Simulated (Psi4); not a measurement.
# C2H4AlCl (SMILES C=[CH][AlH][Cl]) at MP3/def2-SVP

What is the energy change on altering one bond length of C2H4AlCl at MP3/def2-SVP? 

The calculation is run with Psi4 1.11.

## Step 1: Starting point

The species is C2H4AlCl (8 atoms), meant as a singlet with charge 0. SMILES: `C=[CH][AlH][Cl]`. The shape is that of a PBE0-D4/def2-TZVP optimisation. This is one conformer, not always the lowest.

Bond lengths: C1–C2 1.335 Å, C2–Al3 1.929 Å, Al3–Cl4 2.104 Å, C1–H5 1.088 Å, C1–H6 1.088 Å, C2–H7 1.090 Å, Al3–H8 1.576 Å. Angles: C1–C2–Al3 121.5°, C2–Al3–Cl4 116.6°, C1–C2–H7 117.1°, Al3–C2–H7 121.4°, C2–C1–H5 121.8°, C2–C1–H6 122.6°, C2–Al3–H8 125.7°, Cl4–Al3–H8 117.6°, H5–C1–H6 115.6°.

## Step 2: A single-point energy at MP3/def2-SVP

job.inp

```
memory 2200 MB

molecule system {
  0 1
  C     -0.68124627     2.46382492    -0.58694893
  C      0.86095922     0.90498984     0.66197106
  Al     0.52836742    -2.71610336     0.40194475
  Cl    -2.38899177    -4.07443850    -1.93300085
  H     -2.18490135     1.75801221    -1.79712954
  H     -0.52307619     4.51077626    -0.46600646
  H      2.31831601     1.76878365     1.83454612
  H      2.24461669    -4.72393737     1.77936612
  units au
  symmetry c1
  no_reorient
  no_com
}

set globals {
  basis           def2-SVP
  reference       rhf
  puream          true
  e_convergence   1e-09
  d_convergence   1e-08
  scf_type        pk
  num_frozen_docc 12
  mp_type         conv
}

energy('mp3')
```

The run is started by

```bash
$ psi4 -i job.inp -o job.out -n 1
```

job.out:

```text
Psi4 1.11 release

   => Loading Basis Set <=

    Name: DEF2-SVP
    Role: ORBITAL
    Keyword: BASIS

         ---------------------------------------------------------
                                   SCF
                              RHF Reference
                        1 Threads,   2098 MiB Core
         ---------------------------------------------------------

  ==> Geometry <==

    Molecular point group: c1
    Full point group: C1

    Geometry (in Bohr), charge = 0, multiplicity = 1:

       Center              X                  Y                   Z               Mass
    ------------   -----------------  -----------------  -----------------  -----------------
         C           -0.681246270000     2.463824920000    -0.586948930000    12.000000000000
         C            0.860959220000     0.904989840000     0.661971060000    12.000000000000
         AL           0.528367420000    -2.716103360000     0.401944750000    26.981538530000
         CL          -2.388991770000    -4.074438500000    -1.933000850000    34.968852682000
         H           -2.184901350000     1.758012210000    -1.797129540000     1.007825032230
         H           -0.523076190000     4.510776260000    -0.466006460000     1.007825032230
         H            2.318316010000     1.768783650000     1.834546120000     1.007825032230
         H            2.244616690000    -4.723937370000     1.779366120000     1.007825032230

  Running in c1 symmetry.

  Rotational constants: A =      0.28768  B =      0.05503  C =      0.04620 [cm^-1]
  Rotational constants: A =   8624.53736  B =   1649.81635  C =   1384.96041 [MHz]
  Nuclear repulsion =  172.957670528189368

  Charge       = 0
  Multiplicity = 1
  Electrons    = 46
  Nalpha       = 23
  Nbeta        = 23

  ==> Algorithm <==

  SCF Algorithm Type is PK.
  DIIS enabled.
  MOM disabled.
  Fractional occupation disabled.
  Guess Type is SAD.
  Energy threshold   = 1.00e-09
  Density threshold  = 1.00e-08
  Integral threshold = 1.00e-12

  ==> Primary Basis <==

  Basis Set: DEF2-SVP
    Blend: DEF2-SVP
    Number of shells: 40
    Number of basis functions: 84
    Number of Cartesian functions: 88
    Spherical Harmonics?: true
    Max angular momentum: 2

  ==> Integral Setup <==

  Using in-core PK algorithm.
   Calculation information:
      Number of atoms:                   8
      Number of AO shells:              40
      Number of primitives:             80
      Number of atomic orbitals:        88
      Number of basis functions:        84

      Integral cutoff                 1.00e-12
      Number of threads:                 1

  Performing in-core PK
  Using 12748470 doubles for integral storage.
  We computed 292894 shell quartets total.
  Whereas there are 336610 unique shell quartets.

  ==> DiskJK: Disk-Based J/K Matrices <==

    J tasked:                  Yes
    K tasked:                  Yes
    wK tasked:                  No
    Memory [MiB]:             1573
    Schwarz Cutoff:          1E-12

  Minimum eigenvalue in the overlap matrix is 3.4371762365E-03.
  Reciprocal condition number of the overlap matrix is 6.5198601384E-04.
    Using symmetric orthogonalization.

  ==> Pre-Iterations <==

  SCF Guess: Superposition of Atomic Densities via on-the-fly atomic UHF (no occupation information).

   -------------------------
    Irrep   Nso     Nmo
   -------------------------
     A         84      84
   -------------------------
    Total      84      84
   -------------------------

  ==> Iterations <==

                        Total Energy        Delta E     RMS |[F,P]|

   @RHF iter SAD:  -778.32108147049792   -7.78321e+02   0.00000e+00
   @RHF iter   1:  -779.18291764428238   -8.61836e-01   4.01611e-03 DIIS/ADIIS
   @RHF iter   2:  -779.24423587236618   -6.13182e-02   1.68147e-03 DIIS/ADIIS
   @RHF iter   3:  -779.25526311549970   -1.10272e-02   2.90648e-04 DIIS/ADIIS
   @RHF iter   4:  -779.25580002861670   -5.36913e-04   8.94240e-05 DIIS
   @RHF iter   5:  -779.25583638974501   -3.63611e-05   1.99502e-05 DIIS
   @RHF iter   6:  -779.25583913732464   -2.74758e-06   4.98200e-06 DIIS
   @RHF iter   7:  -779.25583937287706   -2.35552e-07   1.76103e-06 DIIS
   @RHF iter   8:  -779.25583940535273   -3.24757e-08   6.02287e-07 DIIS
   @RHF iter   9:  -779.25583940993658   -4.58385e-09   1.96673e-07 DIIS
   @RHF iter  10:  -779.25583941033528   -3.98700e-10   4.81973e-08 DIIS
   @RHF iter  11:  -779.25583941035984   -2.45564e-11   1.03283e-08 DIIS
   @RHF iter  12:  -779.25583941036052   -6.82121e-13   2.26354e-09 DIIS
  Energy and wave function converged.

  ==> Post-Iterations <==

    Orbital Energies [Eh]
    ---------------------

    Doubly Occupied:

       1A   -104.768559     2A    -58.476707     3A    -11.257060
       4A    -11.220229     5A    -10.532568     6A     -8.006808
       7A     -8.005027     8A     -8.004853     9A     -4.911022
      10A     -3.229865    11A     -3.228085    12A     -3.226053
      13A     -1.065526    14A     -1.023828    15A     -0.772072
      16A     -0.640628    17A     -0.585909    18A     -0.547137
      19A     -0.477140    20A     -0.460558    21A     -0.458753
      22A     -0.420610    23A     -0.388841

    Virtual:

      24A      0.054519    25A      0.123824    26A      0.159664
      27A      0.168627    28A      0.201559    29A      0.235455
      30A      0.246419    31A      0.273799    32A      0.296945
      33A      0.420646    34A      0.456503    35A      0.495927
      36A      0.529117    37A      0.575670    38A      0.587010
      39A      0.623509    40A      0.624968    41A      0.659384
      42A      0.706507    43A      0.741203    44A      0.791472
      45A      0.823769    46A      0.842399    47A      0.843065
      48A      0.885577    49A      0.895040    50A      0.922033
      51A      0.987935    52A      1.026143    53A      1.057170
      54A      1.077538    55A      1.102351    56A      1.104033
      57A      1.195814    58A      1.225011    59A      1.246227
      60A      1.304714    61A      1.421494    62A      1.444216
      63A      1.521716    64A      1.622143    65A      1.759669
      66A      1.819530    67A      1.866443    68A      1.886221
      69A      1.937037    70A      2.003906    71A      2.097349
      72A      2.108184    73A      2.183049    74A      2.320421
      75A      2.334746    76A      2.393362    77A      2.622725
      78A      2.625367    79A      2.710965    80A      2.774858
      81A      3.093339    82A      3.124851    83A      3.329988
      84A      3.554071

    Final Occupation by Irrep:
              A
    DOCC [    23 ]
    NA   [    23 ]
    NB   [    23 ]

  @RHF Final Energy:  -779.25583941036052

   => Energetics <=

    Nuclear Repulsion Energy =            172.9576705281893680
    One-Electron Energy =               -1421.0113470657795460
    Two-Electron Energy =                 468.7978371272296840
    Total Energy =                       -779.2558394103605224

Computation Completed

Properties will be evaluated at   0.000000,   0.000000,   0.000000 [a0]

Properties computed using the SCF density matrix

 Multipole Moments:

 ------------------------------------------------------------------------------------
     Multipole            Electronic (a.u.)      Nuclear  (a.u.)        Total (a.u.)
 ------------------------------------------------------------------------------------

 L = 1.  Multiply by 2.5417464519 to convert [e a0] to [Debye]
 Dipole X            :         31.1703048          -30.8108508            0.3594540
 Dipole Y            :         81.6445291          -81.0482749            0.5962543
 Dipole Z            :         26.1212108          -25.8348237            0.2863872
 Magnitude           :                                                    0.7528240

 ------------------------------------------------------------------------------------

	total time  =          2 seconds =       0.03 minutes
 MINTS: Wrapper to libmints.

   Calculation information:
      Number of threads:                 1
      Number of atoms:                   8
      Number of AO shells:              40
      Number of SO shells:              40
      Number of primitives:             80
      Number of atomic orbitals:        88
      Number of basis functions:        84

      Number of irreps:                  1
      Integral cutoff                 1.00e-12
      Number of functions per irrep: [  84 ]

 OEINTS: Overlap, kinetic, potential, dipole, and quadrupole integrals
         stored in file 35.

      Computing two-electron integrals...done
      Computed 5385267 non-zero two-electron integrals.
        Stored in file 33.

  Module OCC Options:
  ----------------------------------------------------------------------------
  ACTIVE                        => (empty)
  BASIS_RELATIVISTIC            => (empty)
  BENCH                         => (empty)
  CACHELEVEL                    => (empty)
  CCL_ENERGY                    => (empty)
  CC_MAXITER                    => (empty)
  CC_TYPE                       => (empty)
  CEPA_OS_SCALE                 => (empty)
  CEPA_SOS_SCALE                => (empty)
  CEPA_SS_SCALE                 => (empty)
  CEPA_TYPE                     => (empty)
  CI_TYPE                       => (empty)
  CUBEPROP_BASIS_FUNCTIONS      => (empty)
  CUBEPROP_FILEPATH             => (empty)
  CUBEPROP_ISOCONTOUR_THRESHOLD => (empty)
  CUBEPROP_ORBITALS             => (empty)
  CUBEPROP_TASKS                => (empty)
  CUBIC_BASIS_TOLERANCE         => (empty)
  CUBIC_BLOCK_MAX_POINTS        => (empty)
  CUBIC_GRID_OVERAGE            => (empty)
  CUBIC_GRID_SPACING            => (empty)
  CUTOFF                        => (empty)
  DDX                           => (empty)
  DEBUG                         => (empty)
  DERTYPE                       => (empty)
  DF_BASIS_CC                   => (empty)
  DIE_IF_NOT_CONVERGED          => (empty)
  DIIS_MAX_VECS                 => (empty)
  DIIS_MIN_VECS                 => (empty)
  DKH_ORDER                     => (empty)
  DOCC                          => (empty)
  DO_DIIS                       => (empty)
  DO_LEVEL_SHIFT                => (empty)
  DO_SCS                        => (empty)
  DO_SOS                        => (empty)
  E3_SCALE                      => (empty)
  EA_POLES                      => (empty)
  EKT_EA                        => (empty)
  EKT_IP                        => (empty)
  EP_EA_POLES                   => (empty)
  EP_IP_POLES                   => (empty)
  EP_MAXITER                    => (empty)
  EXTERNAL_POTENTIAL_SYMMETRY   => (empty)
  E_CONVERGENCE                 => 1e-09           !
  FREEZE_CORE                   => (empty)
  FREEZE_CORE_POLICY            => (empty)
  FROZEN_DOCC                   => (empty)
  FROZEN_UOCC                   => (empty)
  INTEGRAL_PACKAGE              => (empty)
  IP_POLES                      => (empty)
  LEVEL_SHIFT                   => (empty)
  LITERAL_CFOUR                 => (empty)
  LS_THC_BASIS_TOLERANCE        => (empty)
  LS_THC_DF                     => (empty)
  LS_THC_PRUNING_SCHEME         => (empty)
  LS_THC_RADIAL_POINTS          => (empty)
  LS_THC_SPHERICAL_POINTS       => (empty)
  LS_THC_S_EPSILON              => (empty)
  LS_THC_WEIGHTS_TOLERANCE      => (empty)
  MAT_NUM_COLUMN_PRINT          => (empty)
  MAX_MOGRAD_CONVERGENCE        => (empty)
  MAX_RADIAL_MOMENT             => (empty)
  MBIS_D_CONVERGENCE            => (empty)
  MBIS_MAXITER                  => (empty)
  MBIS_PRUNING_SCHEME           => (empty)
  MBIS_RADIAL_POINTS            => (empty)
  MBIS_SPHERICAL_POINTS         => (empty)
  MOGRAD_DAMPING                => (empty)
  MOLDEN_WITH_VIRTUAL           => (empty)
  MO_MAXITER                    => (empty)
  MO_READ                       => (empty)
  MO_STEP_MAX                   => (empty)
  MO_WRITE                      => (empty)
  MP2_OS_SCALE                  => (empty)
  MP2_SOS_SCALE                 => (empty)
  MP2_SOS_SCALE2                => (empty)
  MP2_SS_SCALE                  => (empty)
  MP2_TYPE                      => (empty)
  MP_TYPE                       => CONV            !
  NAT_ORBS                      => (empty)
  NUM_FROZEN_DOCC               => 12              !
  NUM_FROZEN_UOCC               => (empty)
  NUM_GPUS                      => (empty)
  OCC_ORBS_PRINT                => (empty)
  OEPROP                        => (empty)
  OPT_METHOD                    => (empty)
  ORBITAL_OPTIMIZER_PACKAGE     => (empty)
  ORB_OPT                       => FALSE           !
  ORB_RESP_SOLVER               => (empty)
  ORTH_TYPE                     => (empty)
  OS_SCALE                      => (empty)
  PARENT_SYMMETRY               => (empty)
  PCG_BETA_TYPE                 => (empty)
  PCG_CONVERGENCE               => (empty)
  PCG_MAXITER                   => (empty)
  PCM                           => (empty)
  PE                            => (empty)
  PRINT                         => (empty)
  PRINT_NOONS                   => (empty)
  PROPERTIES                    => (empty)
  PROPERTIES_ORIGIN             => (empty)
  PUREAM                        => TRUE            !
  QC_MODULE                     => (empty)
  RAS1                          => (empty)
  RAS2                          => (empty)
  RAS3                          => (empty)
  RAS4                          => (empty)
  RELATIVISTIC                  => (empty)
  RELAXED                       => (empty)
  REMP_A                        => (empty)
  RESTRICTED_DOCC               => (empty)
  RESTRICTED_UOCC               => (empty)
  RMS_MOGRAD_CONVERGENCE        => (empty)
  R_CONVERGENCE                 => (empty)
  SCF_TYPE                      => PK              !
  SCREENING                     => (empty)
  SCS_TYPE                      => (empty)
  SOCC                          => (empty)
  SOS_TYPE                      => (empty)
  SPIN_SCALE_TYPE               => NONE            !
  SS_SCALE                      => (empty)
  SYMMETRIZE                    => (empty)
  TPDM_ABCD_TYPE                => (empty)
  WFN                           => (empty)
  WFN_TYPE                      => OMP3            !
  WRITER_FILE_LABEL             => (empty)
  ZORA_BASIS_TOLERANCE          => (empty)
  ZORA_NR_DEBUG                 => (empty)
  ZORA_PRUNING_SCHEME           => (empty)
  ZORA_RADIAL_POINTS            => (empty)
  ZORA_SPHERICAL_POINTS         => (empty)

 ==============================================================================
 ==============================================================================
 ==============================================================================

                             MP3

 ==============================================================================
 ==============================================================================
 ==============================================================================

	MO spaces per irreps...

	IRREP   FC    OCC   VIR  FV
	==============================
	   A    12    11    61    0
	==============================

	Computing MP2 energy using SCF MOs (Canonical MP2)...
	==============================================================================
	Nuclear Repulsion Energy (a.u.)    :   172.95767052818937
	SCF Energy (a.u.)                  :  -779.25583941036052
	REF Energy (a.u.)                  :  -779.25583941036052
	Alpha-Alpha Contribution (a.u.)    :    -0.05328563515541
	Alpha-Beta Contribution (a.u.)     :    -0.34869468823851
	Beta-Beta Contribution (a.u.)      :    -0.05328563515541
	Scaled_SS Correlation Energy (a.u.):    -0.03552375677027
	Scaled_OS Correlation Energy (a.u.):    -0.41843362588621
	SCS-MP2 Total Energy (a.u.)        :  -779.70979679301706
	SOS-MP2 Total Energy (a.u.)        :  -779.70914250507053
	SCSN-MP2 Total Energy (a.u.)       :  -779.44340484610757
	SCS-MP2-VDW Total Energy (a.u.)    :  -779.75545424646123
	SOS-PI-MP2 Total Energy (a.u.)     :  -779.74401197389443
	MP2 Correlation Energy (a.u.)      :    -0.45526595854932
	MP2 Total Energy (a.u.)            :  -779.71110536890990
	==============================================================================

	Computing MP3 energy using SCF MOs (Canonical MP3)...
	==============================================================================
	Nuclear Repulsion Energy (a.u.)    :   172.95767052818937
	SCF Energy (a.u.)                  :  -779.25583941036052
	REF Energy (a.u.)                  :  -779.25583941036052
	Alpha-Alpha Contribution (a.u.)    :    -0.05198683181937
	Alpha-Beta Contribution (a.u.)     :    -0.39028681526257
	Beta-Beta Contribution (a.u.)      :    -0.05198683181937
	MP2.5 Correlation Energy (a.u.)    :    -0.47476321872534
	MP2.5 Total Energy (a.u.)          :  -779.73060262908587
	SCS-MP3 Total Energy (a.u.)        :  -779.71954542310505
	3rd Order Energy (a.u.)            :    -0.03899452035193
	MP3 Correlation Energy (a.u.)      :    -0.49426047890131
	MP3 Total Energy (a.u.)            :  -779.75009988926183
	==============================================================================

	total time  =          5 seconds =       0.08 minutes

    Psi4 run time: 0:00:08.15
```

Wall time 9.9 s (1 thread of AMD EPYC 7R43 (Zen 3), shared host); peak memory 0.47 GiB.

[end of part 1 of 2]
